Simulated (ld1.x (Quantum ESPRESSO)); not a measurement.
# A PAW potential for W, from input to tests, part 2 of 2

Task: generate the file, and judge it by its errors in other configurations, its logarithmic derivatives, its ghosts and its cutoff.

ld1.x (Quantum ESPRESSO) 7.5; PBEsol, scalar-relativistic. The steps go on from the part before.

### Step 3. Testing the new file in other configurations

File W.test.in:

```
 &input
   title='W', zed=74., rel=1, dft='PBESOL', iswitch=2,
   config='[Xe] 4f14 5d4 6s2 6p0'
 /
 &test
   file_pseudo='W.UPF', nconf=8,
   configts(1)='4f14 5s2 5p6 5d4 6s2 6p0',
   configts(2)='4f14 5s2 5p6 5d4 6s1 6p0',
   configts(3)='4f14 5s2 5p6 5d4 6s0 6p0',
   configts(4)='4f14 5s2 5p6 5d3 6s0 6p0',
   configts(5)='4f14 5s2 5p6 5d4 6s1 6p1',
   configts(6)='4f14 5s1 5p6 5d4 6s2 6p0',
   configts(7)='4f14 5s2 5p6 5d5 6s1 6p0',
   configts(8)='4f14 5s2 5p6 5d3 6s2 6p1'
 /
```

Launch:

```
ld1.x < W.test.in > W.test.out
```

W.test.out, the pseudopotential blocks, each with the warnings that came before it:

```text
     ---------------------- Testing the pseudopotential ----------------------

     W
     scalar relativistic calculation

     atomic number is 74.00   valence charge is 28.00
     dft =SLA  PW   PSX  PSC   lsd =0 sic =0 latt =0  beta=0.20 tr2=1.0E-14
     mesh =1273 r(mesh) =  99.08072 xmin = -7.00 dx = 0.01250

     n l     nl             e AE (Ry)        e PS (Ry)    De AE-PS (Ry)
     4 3     4F   1(14.00)       -2.44296       -2.44292       -0.00004
     1 0     5S   1( 2.00)       -5.81428       -5.81427       -0.00001
     2 1     5P   1( 6.00)       -3.17670       -3.17669       -0.00001
     3 2     5D   1( 4.00)       -0.33160       -0.33157       -0.00003
     2 0     6S   1( 2.00)       -0.42231       -0.42232        0.00001
     3 1     6P   1( 0.00)       -0.09787       -0.09787       -0.00000

     eps = 9.2E-15  iter = 13

     Etot =  -32275.537659 Ry,  -16137.768830 Ha, -439131.060774 eV
     Etotps = -1299.588717 Ry,    -649.794359 Ha,  -17681.805270 eV

     Ekin =    1282.454811 Ry,     641.227405 Ha,   17448.686602 eV
     Encl =   -2643.374940 Ry,   -1321.687470 Ha,  -35964.948247 eV
     Ehrt =     697.207851 Ry,     348.603925 Ha,    9485.996063 eV
     Ecxc =    -635.876439 Ry,    -317.938219 Ha,   -8651.539688 eV
     (Ecc =     -87.219449 Ry,     -43.609725 Ha,   -1186.681059 eV)

     ---------------------- End of pseudopotential test ----------------------

     Warning: n=4, l=3 expected 0 nodes, found 1
     ---------------------- Testing the pseudopotential ----------------------

     W
     [...]
     n l     nl             e AE (Ry)        e PS (Ry)    De AE-PS (Ry)
     4 3     4F   1(14.00)       -2.99442       -2.96686       -0.02756  !
     1 0     5S   1( 2.00)       -6.36615       -6.35460       -0.01155  !
     2 1     5P   1( 6.00)       -3.73018       -3.71743       -0.01275  !
     3 2     5D   1( 4.00)       -0.86540       -0.86814        0.00274
     2 0     6S   1( 1.00)       -0.89848       -0.90062        0.00214
     3 1     6P   1( 0.00)       -0.49824       -0.49724       -0.00100

     eps = 4.9E-15  iter = 29

     Etot =  -32274.881712 Ry,  -16137.440856 Ha, -439122.136149 eV
     Etotps = -1298.931584 Ry,    -649.465792 Ha,  -17672.864516 eV
     dEtot_ae =       0.655948 Ry
     dEtot_ps =       0.657133 Ry,   Delta E=      -0.001186 Ry

     [...]
     ---------------------- End of pseudopotential test ----------------------

     Warning: n=1, l=0 expected 0 nodes, found 1
     ---------------------- Testing the pseudopotential ----------------------

     W
     [...]
     n l     nl             e AE (Ry)        e PS (Ry)    De AE-PS (Ry)
     4 3     4F   1(14.00)       -3.62544       -3.55800       -0.06745  !
     1 0     5S   1( 2.00)       -6.99639       -6.96189       -0.03450  !
     2 1     5P   1( 6.00)       -4.36014       -4.32637       -0.03377  !
     3 2     5D   1( 4.00)       -1.46302       -1.47381        0.01079  !
     2 0     6S   1( 0.00)       -1.41469       -1.40988       -0.00481
     3 1     6P   1( 0.00)       -0.94600       -0.94359       -0.00240

     eps = 8.7E-15  iter = 42

     Etot =  -32273.728137 Ry,  -16136.864069 Ha, -439106.440969 eV
     Etotps = -1297.776943 Ry,    -648.888472 Ha,  -17657.154834 eV
     dEtot_ae =       1.809522 Ry
     dEtot_ps =       1.811774 Ry,   Delta E=      -0.002251 Ry

     [...]
     ---------------------- End of pseudopotential test ----------------------

     Warning: n=2, l=1 expected 0 nodes, found 1
     Warning: n=3, l=2 expected 0 nodes, found 1
     ---------------------- Testing the pseudopotential ----------------------

     W
     [...]
     n l     nl             e AE (Ry)        e PS (Ry)    De AE-PS (Ry)
     4 3     4F   1(14.00)       -4.57874       -4.54759       -0.03115  !
     1 0     5S   1( 2.00)       -7.93830       -7.93380       -0.00451
     2 1     5P   1( 6.00)       -5.28153       -5.27894       -0.00259
     3 2     5D   1( 3.00)       -2.28777       -2.27988       -0.00790  !
     2 0     6S   1( 0.00)       -2.07446       -2.07826        0.00380
     3 1     6P   1( 0.00)       -1.51670       -1.52435        0.00765  !

     eps = 1.4E-15  iter = 36

     Etot =  -32271.861003 Ry,  -16135.930502 Ha, -439081.037319 eV
     Etotps = -1295.905939 Ry,    -647.952969 Ha,  -17631.698517 eV
     dEtot_ae =       3.676656 Ry
     dEtot_ps =       3.682778 Ry,   Delta E=      -0.006122 Ry

     [...]
     ---------------------- End of pseudopotential test ----------------------

     ---------------------- Testing the pseudopotential ----------------------

     W
     [...]
     n l     nl             e AE (Ry)        e PS (Ry)    De AE-PS (Ry)
     4 3     4F   1(14.00)       -2.56093       -2.54240       -0.01853  !
     1 0     5S   1( 2.00)       -5.93265       -5.92710       -0.00555  !
     2 1     5P   1( 6.00)       -3.29521       -3.28884       -0.00637  !
     3 2     5D   1( 4.00)       -0.43573       -0.43566       -0.00007
     2 0     6S   1( 1.00)       -0.49930       -0.50185        0.00254
     3 1     6P   1( 1.00)       -0.15561       -0.15539       -0.00022

     eps = 6.6E-15  iter = 22

     Etot =  -32275.203576 Ry,  -16137.601788 Ha, -439126.515339 eV
     Etotps = -1299.253051 Ry,    -649.626526 Ha,  -17677.238307 eV
     dEtot_ae =       0.334083 Ry
     dEtot_ps =       0.335666 Ry,   Delta E=      -0.001582 Ry

     [...]
     ---------------------- End of pseudopotential test ----------------------

     ---------------------- Testing the pseudopotential ----------------------

     W
     [...]
     n l     nl             e AE (Ry)        e PS (Ry)    De AE-PS (Ry)
     4 3     4F   1(14.00)       -3.50607       -3.23949       -0.26658  !
     1 0     5S   1( 1.00)       -6.78951       -6.65671       -0.13280  !
     2 1     5P   1( 6.00)       -4.09948       -4.01197       -0.08750  !
     3 2     5D   1( 4.00)       -1.09145       -1.09763        0.00618  !
     2 0     6S   1( 2.00)       -0.99460       -0.99672        0.00212
     3 1     6P   1( 0.00)       -0.55160       -0.54780       -0.00380

     eps = 7.4E-15  iter = 37

     Etot =  -32269.255422 Ry,  -16134.627711 Ha, -439045.586576 eV
     Etotps = -1293.324574 Ry,    -646.662287 Ha,  -17596.577255 eV
     dEtot_ae =       6.282238 Ry
     dEtot_ps =       6.264144 Ry,   Delta E=       0.018094 Ry

     [...]
     ---------------------- End of pseudopotential test ----------------------

     ---------------------- Testing the pseudopotential ----------------------

     W
     [...]
     n l     nl             e AE (Ry)        e PS (Ry)    De AE-PS (Ry)
     4 3     4F   1(14.00)       -2.29806       -2.24364       -0.05441  !
     1 0     5S   1( 2.00)       -5.67185       -5.63820       -0.03365  !
     2 1     5P   1( 6.00)       -3.04420       -3.00942       -0.03477  !
     3 2     5D   1( 5.00)       -0.24561       -0.24860        0.00299
     2 0     6S   1( 1.00)       -0.38043       -0.37732       -0.00311
     3 1     6P   1( 0.00)       -0.08111       -0.07784       -0.00327

     eps = 7.7E-15  iter = 29

     Etot =  -32275.424251 Ry,  -16137.712126 Ha, -439129.517775 eV
     Etotps = -1299.477839 Ry,    -649.738920 Ha,  -17680.296699 eV
     dEtot_ae =       0.113408 Ry
     dEtot_ps =       0.110878 Ry,   Delta E=       0.002530 Ry

     [...]
     ---------------------- End of pseudopotential test ----------------------

     ---------------------- Testing the pseudopotential ----------------------

     W
     [...]
     n l     nl             e AE (Ry)        e PS (Ry)    De AE-PS (Ry)
     4 3     4F   1(14.00)       -2.73815       -2.77338        0.03523  !
     1 0     5S   1( 2.00)       -6.10463       -6.12477        0.02014  !
     2 1     5P   1( 6.00)       -3.45381       -3.47570        0.02189  !
     3 2     5D   1( 3.00)       -0.54112       -0.52803       -0.01309  !
     2 0     6S   1( 2.00)       -0.54702       -0.54614       -0.00088
     3 1     6P   1( 1.00)       -0.17474       -0.17661        0.00187

     eps = 8.8E-15  iter = 31

     Etot =  -32275.238864 Ry,  -16137.619432 Ha, -439126.995462 eV
     Etotps = -1299.296413 Ry,    -649.648206 Ha,  -17677.828270 eV
     dEtot_ae =       0.298795 Ry
     dEtot_ps =       0.292304 Ry,   Delta E=       0.006491 Ry

     [...]
     ---------------------- End of pseudopotential test ----------------------
```

Energies count from the reference configuration 4f14 5s2 5p6 5d4 6s2 6p0; the error is all-electron less pseudo. A star marks tests that logged a warning.

```csv
valence configuration,charge,ΔE all-electron (eV),error AE − PS (meV)
4f14 5s2 5p6 5d4 6s1 6p0 *,+1,8.925,-16
4f14 5s2 5p6 5d4 6s0 6p0 *,+2,24.620,-31
4f14 5s2 5p6 5d3 6s0 6p0 *,+3,50.023,-83
4f14 5s2 5p6 5d4 6s1 6p1,0,4.545,-22
4f14 5s1 5p6 5d4 6s2 6p0,+1,85.474,+246
4f14 5s2 5p6 5d5 6s1 6p0,0,1.543,+34
4f14 5s2 5p6 5d3 6s2 6p1,0,4.065,+88
```

### Step 4. Logarithmic derivatives

Taken from the files of the generation run. The phase is arctan(r·u′/u) with u = r·R, unwrapped, with energies in Ry. A pole is an energy at which the radial function vanishes at the test radius. The pseudo phase is shifted by a multiple of π to meet the all-electron one at the reference energy. Levels narrower than the energy grid can be missing from the poles. Left out: s, p, where the overlap operator is not positive , so their phases aren't trusted. The last column is the largest difference on the grid between −1 and +1 Ry.

```tsv
channel	radius (bohr)	reference (Ry)	poles AE	poles PS	window around the reference with phases within 0.05 rad (Ry)	largest difference near zero (rad)
d	3.01	-0.33	0.01, 4.68	0.00, 4.68	below 1.5	0.012
f	3.01	-2.44	-2.46, 2.96	-2.46, 2.96	the whole range	0.000
```

Phases (rad) along the scan:

```csv
E (Ry),d AE,d PS,f AE,f PS
-8.00,1.453,1.453,1.458,1.458
-7.52,1.449,1.449,1.455,1.455
-7.04,1.445,1.445,1.451,1.451
-6.56,1.440,1.440,1.447,1.447
-6.08,1.435,1.435,1.443,1.443
-5.60,1.429,1.429,1.438,1.438
-5.12,1.423,1.422,1.433,1.433
-4.64,1.415,1.414,1.427,1.427
-4.16,1.406,1.405,1.420,1.420
-3.68,1.395,1.394,1.412,1.412
-3.20,1.381,1.380,1.403,1.403
-2.72,1.363,1.362,1.391,1.391
-2.24,1.339,1.337,-1.761,-1.761
-1.76,1.301,1.300,-1.780,-1.780
-1.28,1.232,1.230,-1.802,-1.802
-0.80,1.018,1.014,-1.833,-1.833
-0.32,-1.059,-1.059,-1.880,-1.880
0.16,-1.648,-1.652,-1.958,-1.958
0.64,-1.799,-1.807,-2.122,-2.122
1.12,-1.959,-1.977,-2.632,-2.631
1.60,-2.312,-2.371,-3.920,-3.920
2.08,-3.422,-3.534,-4.451,-4.451
2.56,-4.239,-4.265,-4.628,-4.628
3.04,-4.481,-4.488,-4.726,-4.726
3.52,-4.588,-4.590,-4.803,-4.803
4.00,-4.651,-4.652,-4.892,-4.892
4.48,-4.696,-4.696,-5.048,-5.047
4.96,-4.733,-4.734,-5.553,-5.552
```

### Step 5. Cutoff and ghost test in a Bessel basis

A separate test, outside the generator: the pseudo-atom's Hamiltonian at the reference potential is diagonalised in spherical Bessel functions j_l(qr) that vanish at 20 bohr, with q² up to the cutoff.

No cutoffs are read. The overlap operator is not positive in s, p (lowest eigenvalue -0.086), so the test is not defined there. The ghost test is not conclusive.

### Step 6. Results

What follows sums up all 2 parts.

| quantity | value |
| --- | --- |
| cutoffs | not determined |
| bound ghosts | not determined |
| largest test error (AE − PS) | +246 meV, for 4f14 5s1 5p6 5d4 6s2 6p0 |
| largest phase difference near zero energy, channels read | 0.012 rad |
| lowest eigenvalue of the overlap (Bessel basis) | -0.086 (p) |

The overlap operator is not positive definite in s, p, so a plane-wave run would break down once the basis is large enough. By total energies transferability is fair for so large an energy: the largest error is 246 meV on 85.5 eV, for 4f14 5s1 5p6 5d4 6s2 6p0. That test lies far up in energy; among those under 40 eV, nearer to bonding, the largest error is 88 meV. No cutoffs are read. Ghosts could not be judged. Near zero energy the phases of the channels with partial waves that could be evaluated agree within 0.012 rad. These are tests on the free atom; a crystal test is still owed.

Cost: the run behind this took 3.6 s of wall time on one thread of Arm Neoverse V1. The machine was shared with other jobs, which can slow a run.
